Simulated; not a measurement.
# Alloy of AlN and BN (9 of 48 Al sites exchanged), 96 atoms

Wanted: the relaxed alloy cell and its gap (PBEsol and r²SCAN).

Program: an electronic-structure code, PAW, plane waves. These are calculated values, not measurements.

### Step 1. Starting point

96 atoms (39 Al, 9 B, 48 N); a = 9.015 Å, b = 10.410 Å, c = 9.671 Å, α = 90.00°, β = 90.00°, γ = 90.00°. All atoms were shaken off their sites by about 0.02 Å along each axis; atoms next to an added one may be pushed further to make room.

Plan of the steps: (2) PBEsol cell relaxation at the single k point (¼, ¼, ¼), on 1 × NVIDIA H100 80GB HBM3 with 4 threads of AMD EPYC 7R13; (3) r²SCAN single point at the single k point (¼, ¼, ¼), on 1 × NVIDIA H100 80GB HBM3 with 4 threads of AMD EPYC 7R13.

### Step 2. PBEsol relaxation of the cell and the positions

File in.yaml:

```yaml
crystal:
  lattice:
    - [9.014941, 0.000000, 0.000000]
    - [0.000000, 10.409557, 0.000000]
    - [0.000000, 0.000000, 9.670567]
  atoms:
    - { symbol: Al, position: [0.163664, 0.080912, 0.248179] }
    - { symbol: Al, position: [0.995572, 0.335823, 0.249143] }
    - { symbol: Al, position: [0.003489, 0.334781, 0.751948] }
    - { symbol: Al, position: [0.504155, 0.082656, 0.249339] }
    - { symbol: Al, position: [0.498966, 0.087246, 0.746612] }
    - { symbol: Al, position: [0.331844, 0.333769, 0.249047] }
    - { symbol: Al, position: [0.336318, 0.336969, 0.750863] }
    - { symbol: Al, position: [0.001399, 0.830461, 0.246928] }
    - { symbol: Al, position: [0.834306, 0.083344, 0.751918] }
    - { symbol: Al, position: [0.665597, 0.334805, 0.244788] }
    - { symbol: Al, position: [0.664332, 0.331727, 0.746732] }
    - { symbol: Al, position: [0.497707, 0.581854, 0.251009] }
    - { symbol: Al, position: [0.502173, 0.583762, 0.748913] }
    - { symbol: Al, position: [0.330904, 0.834039, 0.250180] }
    - { symbol: Al, position: [0.335278, 0.833556, 0.747832] }
    - { symbol: Al, position: [0.830738, 0.581227, 0.248021] }
    - { symbol: Al, position: [0.833076, 0.585138, 0.747858] }
    - { symbol: Al, position: [0.660961, 0.835811, 0.248345] }
    - { symbol: Al, position: [0.671315, 0.835142, 0.752259] }
    - { symbol: Al, position: [0.997595, 0.167346, 0.499769] }
    - { symbol: Al, position: [0.332391, 0.166865, 0.998218] }
    - { symbol: Al, position: [0.166610, 0.419536, 0.497176] }
    - { symbol: Al, position: [0.168901, 0.415350, 0.996774] }
    - { symbol: Al, position: [0.000977, 0.665517, 0.494031] }
    - { symbol: Al, position: [0.999492, 0.667026, 0.997368] }
    - { symbol: Al, position: [0.662121, 0.165464, 0.495205] }
    - { symbol: Al, position: [0.667150, 0.163130, 0.996184] }
    - { symbol: Al, position: [0.500329, 0.418171, 0.500255] }
    - { symbol: Al, position: [0.501643, 0.416975, 0.999639] }
    - { symbol: Al, position: [0.335722, 0.666221, 0.498206] }
    - { symbol: Al, position: [0.334155, 0.667255, 0.994830] }
    - { symbol: Al, position: [0.161623, 0.917392, 0.499284] }
    - { symbol: Al, position: [0.835781, 0.411673, 0.498090] }
    - { symbol: Al, position: [0.834327, 0.415987, 0.996693] }
    - { symbol: Al, position: [0.667510, 0.667463, 0.997565] }
    - { symbol: Al, position: [0.500956, 0.919578, 0.495399] }
    - { symbol: Al, position: [0.497287, 0.912772, 0.000280] }
    - { symbol: Al, position: [0.834531, 0.914299, 0.498207] }
    - { symbol: Al, position: [0.833212, 0.914398, 0.996862] }
    - { symbol: B, position: [0.165368, 0.090655, 0.749693] }
    - { symbol: B, position: [0.169427, 0.584443, 0.249846] }
    - { symbol: B, position: [0.165593, 0.581939, 0.749022] }
    - { symbol: B, position: [0.004204, 0.831637, 0.748379] }
    - { symbol: B, position: [0.835461, 0.082509, 0.249282] }
    - { symbol: B, position: [0.999592, 0.168682, 0.999494] }
    - { symbol: B, position: [0.328604, 0.169227, 0.495231] }
    - { symbol: B, position: [0.169759, 0.918493, 0.002790] }
    - { symbol: B, position: [0.663377, 0.663836, 0.496707] }
    - { symbol: N, position: [0.998896, 0.169065, 0.191193] }
    - { symbol: N, position: [0.002540, 0.168042, 0.689294] }
    - { symbol: N, position: [0.333640, 0.165765, 0.189010] }
    - { symbol: N, position: [0.334720, 0.166128, 0.686377] }
    - { symbol: N, position: [0.171389, 0.417420, 0.188780] }
    - { symbol: N, position: [0.163612, 0.413666, 0.688794] }
    - { symbol: N, position: [0.000783, 0.666599, 0.186191] }
    - { symbol: N, position: [0.004278, 0.671387, 0.686617] }
    - { symbol: N, position: [0.667393, 0.163995, 0.189128] }
    - { symbol: N, position: [0.665491, 0.165801, 0.685112] }
    - { symbol: N, position: [0.498778, 0.415457, 0.184058] }
    - { symbol: N, position: [0.498049, 0.415782, 0.685404] }
    - { symbol: N, position: [0.338278, 0.667081, 0.191405] }
    - { symbol: N, position: [0.335419, 0.668656, 0.688930] }
    - { symbol: N, position: [0.166570, 0.916007, 0.187565] }
    - { symbol: N, position: [0.163022, 0.916009, 0.686805] }
    - { symbol: N, position: [0.832070, 0.413843, 0.191772] }
    - { symbol: N, position: [0.831057, 0.417643, 0.689467] }
    - { symbol: N, position: [0.669048, 0.665063, 0.184360] }
    - { symbol: N, position: [0.662838, 0.668314, 0.686697] }
    - { symbol: N, position: [0.503612, 0.918231, 0.186389] }
    - { symbol: N, position: [0.502603, 0.921123, 0.693941] }
    - { symbol: N, position: [0.831148, 0.915487, 0.191620] }
    - { symbol: N, position: [0.834760, 0.917456, 0.686988] }
    - { symbol: N, position: [0.162011, 0.080952, 0.442471] }
    - { symbol: N, position: [0.170557, 0.082990, 0.938842] }
    - { symbol: N, position: [0.998590, 0.331981, 0.438058] }
    - { symbol: N, position: [0.000852, 0.335711, 0.938705] }
    - { symbol: N, position: [0.501197, 0.083595, 0.435894] }
    - { symbol: N, position: [0.503068, 0.084269, 0.940031] }
    - { symbol: N, position: [0.330286, 0.333489, 0.437385] }
    - { symbol: N, position: [0.334940, 0.333396, 0.938943] }
    - { symbol: N, position: [0.167444, 0.580422, 0.437385] }
    - { symbol: N, position: [0.164797, 0.584788, 0.937693] }
    - { symbol: N, position: [0.999769, 0.834438, 0.441242] }
    - { symbol: N, position: [0.003614, 0.831757, 0.940471] }
    - { symbol: N, position: [0.832515, 0.084181, 0.438444] }
    - { symbol: N, position: [0.831344, 0.080772, 0.939940] }
    - { symbol: N, position: [0.666356, 0.332770, 0.434832] }
    - { symbol: N, position: [0.668627, 0.333384, 0.936530] }
    - { symbol: N, position: [0.498370, 0.579956, 0.438537] }
    - { symbol: N, position: [0.502795, 0.585615, 0.936566] }
    - { symbol: N, position: [0.331338, 0.837047, 0.435411] }
    - { symbol: N, position: [0.334204, 0.829705, 0.939004] }
    - { symbol: N, position: [0.836552, 0.583806, 0.441009] }
    - { symbol: N, position: [0.837149, 0.581601, 0.934923] }
    - { symbol: N, position: [0.669792, 0.833244, 0.439122] }
    - { symbol: N, position: [0.668038, 0.836556, 0.940108] }
  symmetry: { detect: false }
kpoints:
  mp_grid: { grid: [1, 1, 1], shift: [0.25, 0.25, 0.25] }
hamiltonian:
  xc: pbesol
scf:
  occupations: { method: fermi_dirac, width: 0.01 }
relax:
  f_tol: 0.03
  max_steps: 80
  escape_saddle: false
  adjacent_minimum: "off"
  cell: { fix: [alpha, beta, gamma] }
output:
  forces: true
  eigenvalues: true
  populations: true
  write_density: true
  write_potential: true
  elf: true
  volumetric_format: npy
```

Launch:

```
dft run in.yaml --threads 4 --pin off --max-ram 38950MiB --runs-dir r --events-out ev --progress --plain --backend cuda --devices 0, --max-vram 37GiB
```

Output:

```text
Pseudopotentials: kind: paw
Functional definition: PBEsol
  exchange = pbesol_x
  correlation = pbesol_c
Crystal: 96 atoms, lattice volume = 907.501 Å³
Basis set: ecut = 420 eV, 17729 PW (Γ), exchange–correlation on 128×144×144 points (8 copies of the dense FFT grid, shifted against one another)
Bands: 288, of which v1, the nominal top of the filled ones, is band 192 counted from 1 (191 counted from 0)
Symmetry: 1 space group operations
k-points: 1
Non-local potential: Al, projectors of the file, l = 0: 2, l = 1: 2, l = 2: 1
Non-local potential: B, projectors of the file, l = 0: 2, l = 1: 2, l = 2: 1
Non-local potential: N, projectors of the file, l = 0: 2, l = 1: 2, l = 2: 1
PAW form: soft (Blöchl's): semilocal exchange-correlation on the pseudo side does not see the compensation charge
PAW frozen core: Al, regenerated for the run's functional, and the local potential with it (the file was generated under x = pbe(κ = 0.804, μ = 0.2195149727645171), c = pbe(β = 0.06672455060314922))
PAW frozen core: B, regenerated for the run's functional, and the local potential with it (the file was generated under x = pbe(κ = 0.804, μ = 0.2195149727645171), c = pbe(β = 0.06672455060314922))
PAW frozen core: N, regenerated for the run's functional, and the local potential with it (the file was generated under x = pbe(κ = 0.804, μ = 0.2195149727645171), c = pbe(β = 0.06672455060314922))
PAW one-centre angular grid: Al, 110 points (default); XC on 64 Gauss nodes
PAW one-centre angular grid: B, 110 points (default); XC on 64 Gauss nodes
PAW one-centre angular grid: N, 110 points (default); XC on 64 Gauss nodes
Initial density: superposition of atomic densities (neutral atoms: chi_scale 0, normalization atom), corrected by the library's trained network
Initial wavefunctions: pseudopotential atomic-orbital guess
Functional: x = pbesol(κ = 0.804, μ = 0.12345679012345678), c = pbesol(β = 0.046)
SCF iter   1: F=—  HF=-40106.694632 eV  |F-HF|=—  |Δ(HF+E_count)|=         —  Δρ=1.04e-2  dr2=1.06e0  ethr=1.77e-3  ⟨swp⟩=6.0  Hψ=1323  notcnv=0  defer=32
preconditioner: auto → Resta (q_TF=auto, 2.364 Å⁻¹)  ε∞=4.3  [insulator: Δε(μ)=4.872 eV  Ē_g=13.306 eV  σ=0.010 eV  W_gap=1.00  n_scr=198 (ndim 8)  ℏωp=24.2 eV  f_vac=0.000  D(μ)=0.00/eV (n_scr^D=0)  ε∞_Penn≈4.3]
SCF iter   2: F=—  HF=-40106.417124 eV  |F-HF|=—  |Δ(HF+E_count)|=   2.78e-1  Δρ=3.41e-3  dr2=1.47e-1  ethr=2.76e-4  ⟨swp⟩=3.0  Hψ=491  notcnv=0  defer=89
[... 3 lines of SCF cycles left out ...]
SCF iter   6: F=—  HF=-40106.376721 eV  |F-HF|=—  |Δ(HF+E_count)|=   7.85e-4  Δρ=1.04e-5  dr2=9.86e-7  ethr=6.58e-9  ⟨swp⟩=3.0  Hψ=479  notcnv=0  defer=89
SCF iter   7: F=-40106.376721 eV  HF=-40106.376721 eV  |F-HF|=4.64e-8  |Δ(HF+E_count)|=   1.21e-7  Δρ=2.50e-6  dr2=7.68e-8  ethr=2.60e-11  ⟨swp⟩=19.0  Hψ=2581  notcnv=0
SCF 1 converged in 7 iterations: F = -40106.376721 eV  dr2 = 7.68e-8
relax step   1: F+E_penalty+E_count = -40106.37672096 eV  Δ(F+E_penalty+E_count) = +0.000e0 eV  max|allowed force component| = 4.391e0 eV/Å  Δτ_max = 0.0000 Å  P = +7.700 GPa  Ω = 907.501 Å³  fix = [alpha, beta, gamma]  reactions: alpha -0.106, beta -0.307, gamma +0.074 GPa/rad  (7 SCF iters, dr2 threshold 1.00e-7 eV, accepted)
[... from here on, the SCF cycles and remarks between the steps are left out ...]
relax step   2: F+E_penalty+E_count = -40119.02019805 eV  Δ(F+E_penalty+E_count) = -1.264e1 eV  max|allowed force component| = 2.414e0 eV/Å  Δτ_max = 0.1805 Å  P = +4.320 GPa  Ω = 902.087 Å³  energy of the carried Pulay correction = +1.874e-2 eV  fix = [alpha, beta, gamma]  reactions: alpha -0.285, beta -0.143, gamma -0.112 GPa/rad  (7 SCF iters, dr2 threshold 9.60e-6 eV, accepted)
relax step   3: F+E_penalty+E_count = -40123.02534371 eV  Δ(F+E_penalty+E_count) = -4.005e0 eV  max|allowed force component| = 3.865e-1 eV/Å  Δτ_max = 0.1461 Å  P = -0.331 GPa  Ω = 914.003 Å³  energy of the carried Pulay correction = -2.236e-2 eV  fix = [alpha, beta, gamma]  reactions: alpha -0.320, beta +0.036, gamma -0.201 GPa/rad  (7 SCF iters, dr2 threshold 9.60e-6 eV, accepted)
relax step   4: F+E_penalty+E_count = -40123.11159829 eV  Δ(F+E_penalty+E_count) = -8.625e-2 eV  max|allowed force component| = 1.481e-1 eV/Å  Δτ_max = 0.0222 Å  P = -0.024 GPa  Ω = 912.283 Å³  energy of the carried Pulay correction = -1.646e-2 eV  fix = [alpha, beta, gamma]  reactions: alpha -0.337, beta +0.042, gamma -0.171 GPa/rad  (5 SCF iters, dr2 threshold 9.34e-6 eV, accepted)
relax step   5: F+E_penalty+E_count = -40123.12003102 eV  Δ(F+E_penalty+E_count) = -8.433e-3 eV  max|allowed force component| = 3.132e-2 eV/Å  Δτ_max = 0.0102 Å  P = +0.014 GPa  Ω = 912.194 Å³  energy of the carried Pulay correction = -1.615e-2 eV  fix = [alpha, beta, gamma]  reactions: alpha -0.348, beta +0.062, gamma -0.169 GPa/rad  (6 SCF iters, dr2 threshold 1.37e-6 eV, accepted)
relax step   6: F+E_penalty+E_count = -40123.12013546 eV  Δ(F+E_penalty+E_count) = -1.044e-4 eV  max|allowed force component| = 9.326e-3 eV/Å  Δτ_max = 0.0029 Å  P = +0.004 GPa  Ω = 912.229 Å³  energy of the carried Pulay correction = -1.627e-2 eV  fix = [alpha, beta, gamma]  reactions: alpha -0.347, beta +0.059, gamma -0.166 GPa/rad  (6 SCF iters, accepted)
relax step   7: F+E_penalty+E_count = -40123.13691954 eV  Δ(F+E_penalty+E_count) = -1.678e-2 eV  max|allowed force component| = 9.200e-3 eV/Å  Δτ_max = 0.0000 Å  P = +0.068 GPa  Ω = 912.229 Å³  fix = [alpha, beta, gamma]  reactions: alpha -0.350, beta +0.058, gamma -0.157 GPa/rad  stress off target by 1.00e-1 GPa on what of the cell is left free  SCF on the basis re-selected at this cell (its ener [...]
relax step   8: F+E_penalty+E_count = -40123.13610201 eV  Δ(F+E_penalty+E_count) = +8.175e-4 eV  max|allowed force component| = 2.437e-3 eV/Å  Δτ_max = 0.0009 Å  P = +0.006 GPa  Ω = 912.476 Å³  energy of the carried Pulay correction = -9.041e-4 eV  fix = [alpha, beta, gamma]  reactions: alpha -0.351, beta +0.059, gamma -0.157 GPa/rad  (6 SCF iters, accepted)
relax step   9: F+E_penalty+E_count = -40123.13666874 eV  Δ(F+E_penalty+E_count) = -5.667e-4 eV  max|allowed force component| = 2.430e-3 eV/Å  Δτ_max = 0.0000 Å  P = +0.006 GPa  Ω = 912.476 Å³  fix = [alpha, beta, gamma]  reactions: alpha -0.351, beta +0.059, gamma -0.157 GPa/rad  stress off target by 7.88e-3 GPa on what of the cell is left free  SCF on the basis re-selected at this cell (its ener [...]
SCF converged after 8 iterations
Free energy (F): -40123.136669 eV
Harris-Foulkes:  -40123.136669 eV  (|F-HF|=1.46e-11)
Internal energy: -40123.136669 eV  (E = F + TS)
E sigma→0 (E₀):  -40123.136669 eV
Fermi energy:    9.998913 eV
--- Per-component energies (eV) ---
  E_band       = 784.353946
  E_kinetic    = 7825.198168
  E_local      = -10812.506378  (includes V_loc(G=0)·N_el)
  E_nonlocal   = 2684.135640
  E_hartree    = 3711.116412
  E_xc         = -4754.776638
  E_vxc        = -5223.823657  (∫ρ·V_xc dr)
  E_paw        = -24318.870366  (= ΣΔE_a)
  E_vpaw       = -1110.887194  (= ΣTr[D̂ρ^β])
  E_aug_tail   = 0.004548  (compensation charges beyond the density's cutoff)
  E_ewald      = -14459.665617
  E_core_change = 2.227564  (= ΣΔE_core)
  E_smearing   = -0.000000  (= −TS)
  E_closure    = -0.000000  (closes the sum)
  Σ components = -40123.136669   (vs F -40123.136669, Δ=0.00e0)
--- Forces (eV/Å), atoms counted from 1 ---
  atom   1  Al    -0.00038553    -0.00022358     0.00051412
  atom   2  Al     0.00037644     0.00005259    -0.00029262
[... 12 atoms left out ...]
  atom  15  Al    -0.00138077    -0.00010797     0.00003733
[... 24 atoms left out ...]
  atom  40  B     -0.00155358     0.00001739    -0.00112845
[... 3 atoms left out ...]
  atom  44  B     -0.00004737    -0.00097051     0.00085530
  atom  45  B     -0.00242993     0.00110854     0.00037012
[... 1 atom left out ...]
  atom  47  B      0.00042083    -0.00163026     0.00194485
[... 6 atoms left out ...]
  atom  54  N     -0.00006757    -0.00101963     0.00044576
[... 9 atoms left out ...]
  atom  64  N      0.00026057    -0.00030343    -0.00123432
[... 9 atoms left out ...]
  atom  74  N      0.00046444     0.00120976     0.00077905
[... 22 atoms left out ...]
  max |Σ_I F_I| component: 2.07e-5 eV/Å
--- Stress (GPa, compression-positive) ---
        0.007881       0.157046      -0.058981
        0.157044       0.006511       0.351330
       -0.058982       0.351332       0.004870
  P = ⅓ Tr σ = 0.0064 GPa (0.064 kbar)
--- Band table (eV) ---
  k-point 0: bands = [... 180 lower levels ..., "7.0779", "7.1038", "7.1316", "7.1661", "7.1812", "7.2477", "7.2972", "7.3675", "7.4221", "7.4533", "7.5597", "7.6036", "12.3941", "12.4958", "12.6741", "12.7953", "12.8510", "12.8657", "12.9833", "13.0157", "13.0861", "13.1687", "13.2311", "13.2804", ... 84 higher levels ...]
--- Relaxed structure (7 steps of the walk, 7 accepted, 2 SCFs on fresh bases) ---
  F+E_penalty+E_count = -40123.13666874 eV   max|allowed force component| = 2.430e-3 eV/Å   (the final SCF, on the basis selected at the relaxed cell)
  cell:  # Å, volume = 912.4760 Å³
    - [9.073797400808795, 1.8942566769192393e-143, -5.419587348472176e-144]
    - [2.1872991571460537e-143, 10.411455653572446, 2.7811430274385196e-143]
    - [-5.813735504841631e-144, 2.5837055297768236e-143, 9.658749950278514]
  atoms:
    - { symbol: Al, position: [0.16196684711169987, 0.08353695632256344, 0.2386946203407709] }
    - { symbol: Al, position: [0.9989503570839919, 0.33198921629619865, 0.2420146060745575] }
[... 94 atoms left out; the next input holds them all, rounded ...]
--- Löwdin populations: 96 sites ---
  site symbol       q [e]
     0     Al      1.9182
     1     Al      1.9132
[... 94 atoms left out ...]
  spilling = 0.007310 (of n_electrons = 384.000000)
```

Run time: 21 s. Hardware: 1 × NVIDIA H100 80GB HBM3 with 4 threads of AMD EPYC 7R13, shared host; peak host memory 1.4 GiB.

Recorded steps of the relaxation (solves on a freshly chosen basis count as rows, and their energies jump a little):

| accepted step | energy change (eV) | largest force component (eV/Å) | SCF cycles | pressure (GPa) |
| --- | --- | --- | --- | --- |
| 1 | 0.000 | 4.391 | 7 | 7.70 |
| 2 | -12.643 | 2.414 | 7 | 4.32 |
| 3 | -16.649 | 0.387 | 7 | -0.33 |
| 4 | -16.735 | 0.148 | 5 | -0.02 |
| 5 | -16.743 | 0.031 | 6 | 0.01 |
| 6 | -16.743 | 0.009 | 6 | 0.00 |
| 7 | -16.760 | 0.009 | 6 | 0.07 |
| 8 | -16.759 | 0.002 | 6 | 0.01 |
| 9 | -16.760 | 0.002 | 8 | 0.01 |

Largest shifts, less the median shift:

| atom | shift (Å) | dx | dy | dz |
| --- | --- | --- | --- | --- |
| N63 | 0.303 | -0.045 | 0.045 | -0.296 |
| N54 | 0.297 | -0.033 | 0.294 | 0.019 |
| N76 | 0.294 | 0.021 | -0.273 | 0.107 |
| N92 | 0.282 | -0.219 | 0.165 | 0.064 |
| N52 | 0.282 | -0.241 | -0.119 | -0.084 |
| N72 | 0.273 | 0.221 | -0.138 | 0.081 |
| N61 | 0.263 | -0.229 | -0.129 | 0.013 |
| N77 | 0.260 | -0.212 | 0.078 | 0.128 |

|  | before | after | change |
| --- | --- | --- | --- |
| a (Å) | 9.015 | 9.074 | +0.65 % |
| b (Å) | 10.410 | 10.411 | +0.02 % |
| c (Å) | 9.671 | 9.659 | -0.12 % |
| volume (Å³/atom) | 9.453 | 9.505 | +0.55 % |

Bond lengths by pair after relaxation (within a distance cut, which drops stretched bonds):

| pair | count | mean (Å) | spread (Å) | least | most |
| --- | --- | --- | --- | --- | --- |
| Al–N | 156 | 1.884 | 0.028 | 1.830 | 1.946 |
| B–N | 36 | 1.651 | 0.052 | 1.553 | 1.814 |

Top filled level 7.604 eV, lowest empty level 12.394 eV: 4.79 eV apart at the single k point (¼, ¼, ¼). This point lies off Γ, so the spacing can exceed the gap by much.

Density in a lattice plane of the grid's cell (edges 10.41 and 9.66 Å, at 0.317 of the third edge), which holds Al and B and N.

Values in e/Å³, 12 rows by 12 columns:
```
0.08 0.16 0.11 0.76 3.54 0.54 0.08 0.19 0.13 0.46 3.31 0.76
0.05 0.09 0.10 0.22 0.63 0.18 0.05 0.10 0.14 0.19 0.44 0.19
0.08 0.39 1.09 0.34 0.06 0.16 0.08 0.45 1.89 0.47 0.06 0.15
0.07 0.87 3.45 0.51 0.11 0.18 0.08 0.63 3.39 0.54 0.12 0.15
0.05 0.26 0.90 0.22 0.17 0.11 0.05 0.18 0.49 0.19 0.13 0.10
0.09 0.35 0.27 1.01 2.12 0.29 0.09 0.15 0.06 0.46 1.48 0.39
0.08 0.25 0.30 0.94 2.77 0.27 0.08 0.19 0.13 0.68 3.52 0.58
0.05 0.10 0.11 0.20 0.37 0.13 0.05 0.11 0.14 0.21 0.58 0.18
0.08 0.32 1.30 0.46 0.06 0.18 0.09 0.53 1.86 0.41 0.06 0.14
0.08 0.53 3.56 0.75 0.13 0.18 0.08 0.77 3.32 0.49 0.12 0.19
0.05 0.19 0.66 0.22 0.11 0.10 0.05 0.20 0.48 0.19 0.15 0.11
0.08 0.13 0.06 0.45 1.31 0.34 0.08 0.15 0.06 0.43 2.01 0.55
```
Columns run along the first of these edges and rows up along the second, over one cell in 12 and 12 even steps from the bottom left corner. Atoms in the plane (fractional): Al at (0.33, 0.25), Al at (0.33, 0.74), Al at (0.83, 0.24), Al at (0.83, 0.75), Al at (0.16, 0.99), Al at (0.67, 0.50), Al at (0.67, 1.00), B at (0.16, 0.50), N at (0.17, 0.18), N at (0.15, 0.68), N at (0.65, 0.19), N at (0.66, 0.69), N at (0.31, 0.45), N at (0.33, 0.93), N at (0.83, 0.44), N at (0.85, 0.95).

ELF in the same plane.

Values, 12 rows by 12 columns:
```
0.04 0.20 0.04 0.83 0.23 0.69 0.06 0.24 0.06 0.74 0.49 0.72
0.02 0.07 0.09 0.35 0.83 0.32 0.02 0.07 0.13 0.24 0.73 0.35
0.05 0.60 0.73 0.63 0.05 0.15 0.05 0.62 0.73 0.79 0.05 0.12
0.04 0.76 0.22 0.79 0.04 0.23 0.05 0.68 0.40 0.78 0.07 0.17
0.03 0.38 0.88 0.18 0.22 0.12 0.04 0.38 0.84 0.24 0.15 0.11
0.06 0.32 0.02 0.85 0.78 0.57 0.11 0.17 0.04 0.75 0.77 0.70
0.05 0.23 0.26 0.76 0.64 0.44 0.10 0.32 0.07 0.80 0.25 0.70
0.04 0.07 0.07 0.26 0.69 0.16 0.03 0.08 0.13 0.27 0.83 0.37
0.08 0.62 0.77 0.74 0.05 0.20 0.06 0.67 0.74 0.71 0.05 0.13
0.06 0.69 0.23 0.82 0.08 0.23 0.04 0.73 0.44 0.77 0.05 0.23
0.03 0.37 0.87 0.29 0.11 0.10 0.04 0.42 0.83 0.24 0.15 0.06
0.06 0.10 0.04 0.72 0.78 0.65 0.08 0.14 0.04 0.76 0.78 0.69
```
Columns run along the first of these edges and rows up along the second, over one cell in 12 and 12 even steps from the bottom left corner. Atoms in the plane (fractional): Al at (0.33, 0.25), Al at (0.33, 0.74), Al at (0.83, 0.24), Al at (0.83, 0.75), Al at (0.16, 0.99), Al at (0.67, 0.50), Al at (0.67, 1.00), B at (0.16, 0.50), N at (0.17, 0.18), N at (0.15, 0.68), N at (0.65, 0.19), N at (0.66, 0.69), N at (0.31, 0.45), N at (0.33, 0.93), N at (0.83, 0.44), N at (0.85, 0.95).

Both are smooth fields of the valence electrons: close to the nuclei they are not physical.

Outside the cores ELF peaks at 0.92 on the N–Al line, 0.8 Å from N; 0.91 on the N–B line, 0.8 Å from N.

[end of part 1 of 2]
